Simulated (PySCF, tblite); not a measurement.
**C₃H₉FGe: geometry, infrared bands, NMR shifts and spin-spin couplings**

Wanted: the infrared bands, NMR shifts and spin-spin couplings of C₃H₉FGe (`C[CH](C)[GeH2][F]`), by calculation.

Computed with tblite 0.8.0 and PySCF 2.14.0, with density-fitted response routines of our own, on a single molecule in the gas phase. Atoms count from 0, in the outputs and in this text.

## Step 1: Starting geometry

14 atoms, charge 0, multiplicity 1; geometry from: force field or distance geometry start.

Bonds of the start (Å): C0–C1 1.49, C1–C2 1.50, C1–Ge3 1.96, Ge3–F4 1.78, C0–H5 1.12, C0–H6 1.11, C0–H7 1.10, C1–H8 1.13, C2–H9 1.10, C2–H10 1.11, C2–H11 1.12, Ge3–H12 1.52, Ge3–H13 1.55.

## Step 2: Geometry optimisation with GFN2-xTB

What the job is given:

```
{"job": {"kind": "relax", "xc": "GFN2-xTB", "basis": "xTB"}, "charge": 0, "multiplicity": 1}
C     -1.278900    -0.823300    -0.324500
C     -0.229000    -0.046300     0.388500
C     -0.309600     1.439100     0.206600
Ge     1.583200    -0.537900    -0.175200
F      2.196000    -1.626500     1.093600
H     -1.873000    -1.406600     0.426100
H     -2.007000    -0.191600    -0.880500
H     -0.761500    -1.535300    -0.987900
H     -0.369500    -0.238100     1.492600
H     -1.334500     1.841600     0.244100
H      0.290600     1.912600     1.014600
H      0.213800     1.687900    -0.751600
H      1.460100    -1.247500    -1.518500
H      2.418700     0.771300    -0.250000
```

Command:

```console
OMP_NUM_THREADS=1 python probes_run.py task.json out
```

The driver reads the jobs from task.json and runs them one after another.

The log of the run:

```text
step      E/eV     max force
  0    -481.23547    2.166
  1    -481.37350    0.647
  2    -481.41554    0.510
  3    -481.47406    0.541
  4    -481.51867    0.600
  5    -481.55026    0.526
  6    -481.56873    0.359
  7    -481.58616    0.313
  8    -481.60298    0.346
  9    -481.62102    0.342
 10    -481.63553    0.285
 11    -481.64441    0.273
 12    -481.65000    0.261
 13    -481.65525    0.238
 14    -481.66063    0.188
 15    -481.66520    0.176
 16    -481.66849    0.148
 17    -481.67116    0.154
 18    -481.67395    0.131
 19    -481.67736    0.193
 20    -481.68139    0.196
 21    -481.68519    0.146
 22    -481.68796    0.133
 23    -481.69023    0.156
 24    -481.69274    0.186
 25    -481.69539    0.151
 26    -481.69783    0.144
 27    -481.70004    0.122
 28    -481.70237    0.190
 29    -481.70499    0.198
 30    -481.70750    0.124
 31    -481.70949    0.105
 32    -481.71118    0.094
 33    -481.71279    0.131
 34    -481.71416    0.112
 35    -481.71515    0.077
 36    -481.71593    0.087
 37    -481.71679    0.107
 38    -481.71787    0.113
 39    -481.71915    0.100
 40    -481.72014    0.084
 41    -481.72079    0.099
 42    -481.72149    0.091
 43    -481.72222    0.062
 44    -481.72290    0.063
 45    -481.72352    0.092
 46    -481.72424    0.120
 47    -481.72526    0.129
 48    -481.72663    0.106
 49    -481.72860    0.171
 50    -481.73101    0.134
 51    -481.73462    0.205
 52    -481.73664    0.160
 53    -481.73998    0.166
 54    -481.74316    0.245
 55    -481.75050    0.335
 56    -481.76235    0.350
 57    -481.77237    0.214
 58    -481.74771    0.841
 59    -481.78088    0.183
 60    -481.78462    0.176
 61    -481.79178    0.550
 62    -481.80187    0.168
 63    -481.80559    0.145
 64    -481.81150    0.303
 65    -481.81559    0.146
 66    -481.81903    0.132
 67    -481.82523    0.181
 68    -481.82768    0.154
 69    -481.82951    0.142
 70    -481.83138    0.144
 71    -481.83360    0.116
 72    -481.83558    0.121
 73    -481.83730    0.085
 74    -481.83830    0.066
 75    -481.83901    0.055
 76    -481.83944    0.058
 77    -481.83982    0.060
 78    -481.84019    0.056
 79    -481.84060    0.070
 80    -481.84097    0.071
 81    -481.84140    0.078
 82    -481.84186    0.080
 83    -481.84228    0.050
 84    -481.84259    0.040
 85    -481.84284    0.036
 86    -481.84313    0.055
 87    -481.84351    0.052
 88    -481.84390    0.040
 89    -481.84420    0.034
 90    -481.84441    0.034
 91    -481.84455    0.028
 92    -481.84463    0.022
 93    -481.84467    0.017
 94    -481.84470    0.016
 95    -481.84476    0.021
 96    -481.84487    0.023
 97    -481.84505    0.025
 98    -481.84527    0.031
 99    -481.84542    0.028
100    -481.84551    0.022
101    -481.84559    0.021
102    -481.84570    0.020
103    -481.84584    0.023
104    -481.84595    0.024
105    -481.84603    0.022
106    -481.84610    0.024
107    -481.84621    0.023
108    -481.84636    0.033
109    -481.84653    0.034
110    -481.84667    0.027
111    -481.84679    0.030
112    -481.84695    0.031
113    -481.84713    0.033
114    -481.84727    0.028
115    -481.84736    0.027
116    -481.84743    0.025
117    -481.84755    0.032
118    -481.84778    0.053
119    -481.84822    0.078
120    -481.84886    0.088
121    -481.84958    0.091
122    -481.85033    0.074
123    -481.85107    0.073
124    -481.85136    0.101
125    -481.85242    0.105
126    -481.85306    0.081
127    -481.85404    0.057
128    -481.85436    0.040
129    -481.85464    0.036
130    -481.85485    0.025
131    -481.85490    0.022
132    -481.85502    0.019
133    -481.85511    0.019
134    -481.85518    0.012
135    -481.85521    0.009
```

Step by step: (not every step is listed)

| step | energy from step 0 (eV) | largest force (eV/Å) |
| --- | --- | --- |
| 0 | 0.0000 | 2.1658 |
| 1 | -0.1380 | 0.6475 |
| 2 | -0.1801 | 0.5101 |
| 3 | -0.2386 | 0.5407 |
| 4 | -0.2832 | 0.6004 |
| 5 | -0.3148 | 0.5260 |
| 6 | -0.3333 | 0.3588 |
| 7 | -0.3507 | 0.3132 |
| 8 | -0.3675 | 0.3461 |
| 20 | -0.4459 | 0.1960 |
| 32 | -0.4757 | 0.0944 |
| 44 | -0.4874 | 0.0630 |
| 56 | -0.5269 | 0.3504 |
| 68 | -0.5922 | 0.1545 |
| 80 | -0.6055 | 0.0709 |
| 92 | -0.6092 | 0.0220 |
| 104 | -0.6105 | 0.0242 |
| 116 | -0.6120 | 0.0249 |
| 128 | -0.6189 | 0.0400 |
| 130 | -0.6194 | 0.0254 |
| 131 | -0.6194 | 0.0224 |
| 132 | -0.6196 | 0.0194 |
| 133 | -0.6196 | 0.0191 |
| 134 | -0.6197 | 0.0122 |
| 135 | -0.6197 | 0.0087 |

Distances of close pairs at the start and the end, largest changes first:

| bond | before (Å) | after (Å) | change (Å) |
| --- | --- | --- | --- |
| C1–Ge3 | 1.960 | 2.003 | +0.042 |
| Ge3–H13 | 1.555 | 1.513 | -0.042 |
| C0–C1 | 1.488 | 1.524 | +0.036 |
| C1–H8 | 1.129 | 1.095 | -0.034 |
| C0–H5 | 1.121 | 1.089 | -0.032 |
| C2–H11 | 1.120 | 1.089 | -0.031 |
| C1–C2 | 1.499 | 1.524 | +0.025 |
| C2–H10 | 1.112 | 1.089 | -0.023 |

The next job starts from the end point, and lists it.

## Step 3: Harmonic vibrations with GFN2-xTB

What the job is given:

```
{"job": {"kind": "ir", "xc": "GFN2-xTB", "basis": "xTB"}, "charge": 0, "multiplicity": 1}
C     -1.221714    -0.871525    -0.208259
C     -0.178374     0.032861     0.437023
C     -0.493976     1.504064     0.196293
Ge     1.648338    -0.443435    -0.231538
F      1.960864    -2.074853     0.344946
H     -2.211658    -0.663201     0.195302
H     -1.251664    -0.711824    -1.285881
H     -0.985471    -1.918587    -0.022456
H     -0.171864    -0.153515     1.516360
H     -1.471280     1.753160     0.607724
H      0.250014     2.142870     0.670084
H     -0.507492     1.724322    -0.870004
H      1.809241    -0.629733    -1.722705
H      2.824358     0.308924     0.350946
```

The log of the run:

```text
mode    cm-1     km/mol
  1      38.4      3.16
  2     110.6      7.23
  3     202.8      1.08
  4     219.8      0.01
  5     241.7      4.33
  6     261.4      0.23
  7     361.6     14.46
  8     441.6     54.71
  9     471.9    143.89
 10     540.0     46.23
 11     580.6      6.33
 12     660.8    152.35
 13     782.4    294.56
 14     925.3      5.26
 15     940.6      4.08
 16     987.9      0.63
 17    1030.8     18.27
 18    1134.0      0.51
 19    1166.5      2.18
 20    1239.2     11.67
 21    1291.8      0.04
 22    1407.6      4.54
 23    1419.1      1.51
 24    1485.5      0.58
 25    1494.8      2.31
 26    1496.7      4.26
 27    1503.5      5.90
 28    1864.5    272.58
 29    1939.8    582.58
 30    2910.8     37.49
 31    3002.6     25.67
 32    3007.5      6.27
 33    3011.1     62.72
 34    3012.3     47.51
 35    3016.3     28.76
 36    3019.6     30.75
```

The strongest bands and the atoms that carry them (share of the mass-weighted mode):

| cm⁻¹ | km/mol | atoms |
| --- | --- | --- |
| 442 | 54.7 | H13 21 %, H12 17 %, C1 14 %, C0 13 % |
| 472 | 143.9 | F4 72 %, Ge3 21 % |
| 661 | 152.3 | H12 48 %, H13 45 % |
| 782 | 294.6 | H13 50 %, H12 48 % |
| 1864 | 272.6 | H13 57 %, H12 42 % |
| 1940 | 582.6 | H12 56 %, H13 42 % |
| 3011 | 62.7 | H11 42 %, H9 34 % |
| 3012 | 47.5 | H10 46 %, H7 29 %, H5 12 % |

## Step 4: Nuclear shieldings: PBE0/pcSseg-1

Same as in step 3 but for these lines:

```diff
@@ -1,2 +1,2 @@
-{"job": {"kind": "ir", "xc": "GFN2-xTB", "basis": "xTB"}, "charge": 0, "multiplicity": 1}
+{"job": {"kind": "nmr", "xc": "PBE0", "basis": "pcSseg-1"}, "charge": 0, "multiplicity": 1}
 C     -1.221714    -0.871525    -0.208259
```

With the program's defaults for keys left out, this is: GIAO PBE0/pcSseg-1 NMR shielding, non-relativistic, gas phase.

The log of the run:

```text
coarse grid: 50504 points
cycle   1  E = -2295.7396958133  dE = -4.813e-01  |g| = 1.077e+00  |ddm| = 3.209e+00
cycle   2  E = -2295.5749382969  dE =  1.648e-01  |g| = 1.471e+00  |ddm| = 1.459e+00
cycle   3  E = -2295.8579088922  dE = -2.830e-01  |g| = 2.144e-01  |ddm| = 1.007e+00
cycle   4  E = -2295.8641428838  dE = -6.234e-03  |g| = 6.478e-02  |ddm| = 1.492e-01
cycle   5  E = -2295.8646957379  dE = -5.529e-04  |g| = 1.088e-02  |ddm| = 4.817e-02
cycle   6  E = -2295.8647234967  dE = -2.776e-05  |g| = 3.702e-03  |ddm| = 1.267e-02
cycle   7  E = -2295.8647265101  dE = -3.013e-06  |g| = 5.592e-04  |ddm| = 3.241e-03
final grid: 106616 points
cycle   8  E = -2295.8647044821  dE = -5.202e-08  |g| = 5.767e-04  |ddm| = 1.498e-03
cycle   9  E = -2295.8647044609  dE =  2.125e-08  |g| = 7.014e-04  |ddm| = 1.079e-03
cycle  10  E = -2295.8647045497  dE = -8.882e-08  |g| = 7.422e-05  |ddm| = 5.243e-04
cycle  11  E = -2295.8647045507  dE = -1.025e-09  |g| = 2.002e-05  |ddm| = 7.084e-05
cycle  12  E = -2295.8647045508  dE = -6.048e-11  |g| = 1.725e-06  |ddm| = 1.157e-05
converged SCF energy = -2295.8647045508

GIAO shielding tensors (ppm)
atom      isotropic    diamagn.    paramagn.     s11        s22        s33       span
  0 C      166.087     247.501     -81.414    154.585    157.726    185.949     31.364
  1 C      158.877     249.525     -90.648    146.153    160.946    169.532     23.378
  2 C      168.532     247.273     -78.741    155.222    162.064    188.311     33.089
  3 Ge    1289.883    2754.960   -1465.077   1165.751   1264.765   1439.133    273.382
  4 F      428.818     475.737     -46.918    386.783    428.216    471.455     84.672
  5 H       30.357      29.911       0.446     25.977     27.620     37.474     11.498
  6 H       30.623      30.754      -0.131     26.719     28.797     36.354      9.636
  7 H       29.745      30.130      -0.385     24.242     28.782     36.211     11.969
  8 H       29.841      32.046      -2.205     26.911     27.497     35.116      8.205
  9 H       30.389      29.690       0.700     26.208     27.524     37.436     11.228
 10 H       30.335      29.975       0.360     25.073     28.540     37.392     12.318
 11 H       30.848      30.530       0.318     26.780     29.126     36.637      9.857
 12 H       26.386      28.610      -2.224     20.233     22.129     36.795     16.562
 13 H       26.159      28.361      -2.203     19.462     21.895     37.119     17.658
```

It took 42 s on 1 thread of Arm Neoverse N1, shared host; peak memory 0.79 GiB.

The references, computed at this level on geometries of the same kind, shield at (ppm): 1H TMS 31.72, 13C TMS 186.9, 19F CFCl3 170.9, 73Ge GeMe4 1331. Their shielding less the atom's gives the shift. The references are single molecules in the gas phase, so shifts against H2O, NH3, PH3, H3PO4 or CFCl3 are not on the usual liquid scales and can be off by tens of ppm. Atoms listed in one row are averaged.

| atoms | environment | σ (ppm) | δ (ppm) |
| --- | --- | --- | --- |
| C1 | sp3 CH bonded to Ge | 158.9 | 28.0 |
| C0, C2 | methyl carbon | 167.3 | 19.6 |
| H12, H13 | hydrogen on a germanium bonded to C, F | 26.27 | 5.44 |
| H8 | hydrogen on an sp3 CH bonded to Ge | 29.84 | 1.88 |
| H5, H6, H7, H9, H10, H11 | hydrogen on a methyl carbon | 30.38 | 1.33 |
| Ge3 | germanium bonded to C, F, 2 H | 1290 | 41 |
| F4 | fluorine bonded to Ge | 428.8 | -257.9 |

The run also stored atomic charges by several schemes (e):

| atoms | Mulliken | IAO | Hirshfeld | ESP fit |
| --- | --- | --- | --- | --- |
| C0, C2 | -0.22 | -0.42 | -0.12 | -0.50 |
| C1 | -0.62 | -0.32 | -0.08 | 0.22 |
| Ge3 | 0.76 | 0.92 | 0.44 | 0.45 |
| F4 | -0.52 | -0.55 | -0.27 | -0.36 |

Mayer bond orders: C0–C1 1.01, C1–C2 1.00, C1–Ge3 0.90, Ge3–F4 0.77.

The fields below are evaluated on a grid from the run's orbitals.

Frontier orbitals at PBE0/pcSseg-1, with the share of their density that lies nearest to each atom:

| orbital | energy (eV) | lies on |
| --- | --- | --- |
| HOMO | -8.27 | C1 30 %; Ge3 15 %; F4 9 % |
| LUMO | 0.18 | Ge3 27 %; H12, H13 about 16 % each; F4 12 % |

ELF in a plane through or near 6 of the atoms.

Values, 10 rows by 14 columns:
```
0.00 0.00 0.00 0.00 0.00 0.00 0.00 0.00 0.00 0.00 0.00 0.00 0.00 0.00
0.00 0.00 0.00 0.00 0.00 0.00 0.00 0.01 0.04 0.00 0.00 0.00 0.00 0.00
0.00 0.00 0.10 0.92 0.96 0.23 0.02 0.99 0.99 0.42 0.02 0.00 0.00 0.00
0.00 0.00 0.92 1.00 1.00 0.73 0.03 0.80 0.92 0.66 0.96 0.34 0.00 0.00
0.00 0.00 0.10 0.69 0.36 0.19 0.61 0.69 0.70 0.94 1.00 0.70 0.00 0.00
0.00 0.00 0.29 0.58 0.23 0.14 0.82 0.37 0.52 0.03 0.02 0.00 0.00 0.00
0.00 0.00 0.52 0.85 0.81 0.12 0.13 0.61 0.57 0.99 0.97 0.03 0.00 0.00
0.00 0.00 0.05 0.22 0.20 0.00 0.99 1.00 0.53 0.88 0.81 0.01 0.00 0.00
0.00 0.00 0.00 0.00 0.00 0.00 0.44 0.72 0.08 0.01 0.00 0.00 0.00 0.00
0.00 0.00 0.00 0.00 0.00 0.00 0.00 0.00 0.00 0.00 0.00 0.00 0.00 0.00
```
The map spans 10.4 Å across and 9.5 Å up, centred on the molecule. Atoms in the plane (x, y in Å): C1 (0.2, 0.0), H5 (1.7, -1.5), H7 (0.1, -2.1), H9 (2.1, 1.0), H10 (0.7, 2.1), H13 (-2.4, 1.5).

log10 of the density (e/Å³) in the same plane.

Values, 10 rows by 14 columns:
```
-4.0 -4.0 -4.0 -4.0 -4.0 -4.0 -4.0 -4.0 -4.0 -4.0 -4.0 -4.0 -4.0 -4.0
-4.0 -4.0 -3.9 -3.4 -3.3 -3.5 -3.4 -2.8 -2.6 -3.0 -3.8 -4.0 -4.0 -4.0
-4.0 -3.7 -2.5 -1.8 -1.6 -2.1 -2.1 -1.1 -0.8 -1.4 -2.4 -3.2 -4.0 -4.0
-4.0 -3.0 -1.7 -0.4  0.0 -0.9 -1.4 -0.4  0.1 -0.3 -1.0 -2.1 -3.4 -4.0
-4.0 -3.0 -1.8 -0.7 -0.1 -0.1 -0.5 -0.1  0.1  0.0 -0.5 -1.9 -3.3 -4.0
-4.0 -3.0 -1.1 -0.2  0.0 -0.1 -0.1  1.2 -0.2 -1.1 -1.8 -2.7 -3.7 -4.0
-4.0 -2.8 -0.8  0.6  0.2 -1.0 -0.9 -0.1  0.1  0.0 -1.2 -2.6 -3.9 -4.0
-4.0 -4.0 -2.1 -1.4 -1.5 -2.0 -0.7  0.1 -0.6 -0.8 -1.7 -2.9 -4.0 -4.0
-4.0 -4.0 -4.0 -4.0 -4.0 -3.2 -2.0 -1.7 -2.0 -2.5 -3.1 -4.0 -4.0 -4.0
-4.0 -4.0 -4.0 -4.0 -4.0 -4.0 -3.9 -3.6 -3.8 -4.0 -4.0 -4.0 -4.0 -4.0
```
The map spans 10.4 Å across and 9.5 Å up, centred on the molecule. Atoms in the plane (x, y in Å): C1 (0.2, 0.0), H5 (1.7, -1.5), H7 (0.1, -2.1), H9 (2.1, 1.0), H10 (0.7, 2.1), H13 (-2.4, 1.5).

On the surface of density 0.002 e/bohr³ the electrostatic potential runs from -1.58 V near F4 to 1.46 V near H12.

(Continued in part 2 of 2.)
